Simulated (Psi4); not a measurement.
**CC2/pcseg-1 (Cartesian functions, cachelevel 1) run of CuNH4 (Cu(NH3)H)**

Aim: the energy of CuNH4 (Cu(NH3)H). The job is set up through a Python script.

The results are computed with Psi4 1.11.

**1. The molecule**

The species is CuNH4 (6 atoms), meant as a singlet with charge 0. As SMILES, `[H][Cu]<-[NH3]`. The shape comes from GFN2-xTB, which is rough for such elements, and wasn't checked as a minimum.

Bond lengths: Cu1–N2 1.969 Å, N2–H3 1.018 Å, N2–H4 1.018 Å, N2–H5 1.018 Å, Cu1–H6 1.446 Å. Angles: Cu1–N2–H3 109.7°, Cu1–N2–H4 108.8°, Cu1–N2–H5 109.5°, N2–Cu1–H6 179.3°, H3–N2–H4 109.6°, H3–N2–H5 109.6°, H4–N2–H5 109.7°.

**2. The energy at CC2/pcseg-1 (Cartesian functions, cachelevel 1)**

Contents of cuh4n.py:

```python
import psi4

psi4.set_memory(1600000000)
psi4.set_num_threads(1)
psi4.set_output_file('cuh4n.out', False)

geom = psi4.geometry("""
0 1
Cu    -0.012740     0.006930    -1.240190
N      0.000760    -0.001200     0.729060
H     -0.413680     0.860500     1.078460
H      0.964450    -0.071390     1.049950
H     -0.532190    -0.799250     1.068800
H     -0.006600     0.004410    -2.686070
units angstrom
symmetry c1
""")

psi4.set_options({
    'scf_type': 'pk',
    'freeze_core': True,
    'cachelevel': 1,
    'puream': False,
})

e, wfn = psi4.energy("cc2/pcseg-1", return_wfn=True)
print('E =', round(e, 9))
```

The run is started by

```bash
$ python cuh4n.py
```

cuh4n.out:

```text
[...]
  Running in c1 symmetry.
[...]
  Nuclear repulsion =   96.955279828491442
[...]
  Multiplicity = 1
[...]
  Nalpha       = 20
  Nbeta        = 20
[...]
    Number of basis functions: 71
[...]
   @RHF iter   1: -1693.36019848442106   -1.48330e+00   4.07049e-02 DIIS/ADIIS
[...]
   @RHF iter  15: -1695.47656390153611   -4.54747e-12   2.47371e-09 DIIS
[...]
    Orbital Energies [Eh]
    ---------------------
    Doubly Occupied:
       1A   -328.623787     2A    -40.694169     3A    -35.521017
       4A    -35.521014     5A    -35.520397     6A    -15.618353
       7A     -4.964270     8A     -3.294787     9A     -3.287628
      10A     -3.287627    11A     -1.223016    12A     -0.714508
      13A     -0.714381    14A     -0.571642    15A     -0.464704
      16A     -0.464697    17A     -0.461738    18A     -0.461735
      19A     -0.421029    20A     -0.297984
[...]
  @RHF Final Energy: -1695.47656390153611
   => Energetics <=
    Nuclear Repulsion Energy =             96.9552798284914417
    One-Electron Energy =               -2560.6067247701826091
    Two-Electron Energy =                 768.1748810401552419
    Total Energy =                      -1695.4765639015361103
[...]
 Multipole Moments:
 ------------------------------------------------------------------------------------
     Multipole            Electronic (a.u.)      Nuclear  (a.u.)        Total (a.u.)
 ------------------------------------------------------------------------------------
 L = 1.  Multiply by 2.5417464519 to convert [e a0] to [Debye]
 Dipole X            :         -0.0532568            0.0618054            0.0085486
 Dipole Y            :          0.0282744           -0.0329947           -0.0047203
 Dipole Z            :         -2.6745237            5.4962756            2.8217518
 Magnitude           :                                                    2.8217687
[...]
      * MP2 total energy                      = -1696.011457423833008
[...]
```

On the terminal:

```text
E = -1696.036303532
```

Wall time 6.9 s (1 thread of Intel Xeon 6975P-C (Granite Rapids), shared host); peak memory 0.36 GiB.

**3. Outcome**

At CC2/pcseg-1 (Cartesian functions, cachelevel 1), 10 core orbitals frozen:

| quantity | value |
| --- | --- |
| ground-state or mean-field energy | -1696.03630 Eh |
| HOMO energy (Hartree–Fock orbitals) | -8.11 eV |
| LUMO energy (Hartree–Fock orbitals) | 2.72 eV |
| HOMO–LUMO gap (Hartree–Fock orbitals) | 10.82 eV |
| correlation energy (10 core orbitals frozen) | -559.7 mEh |
| T1 diagnostic | 0.049 |

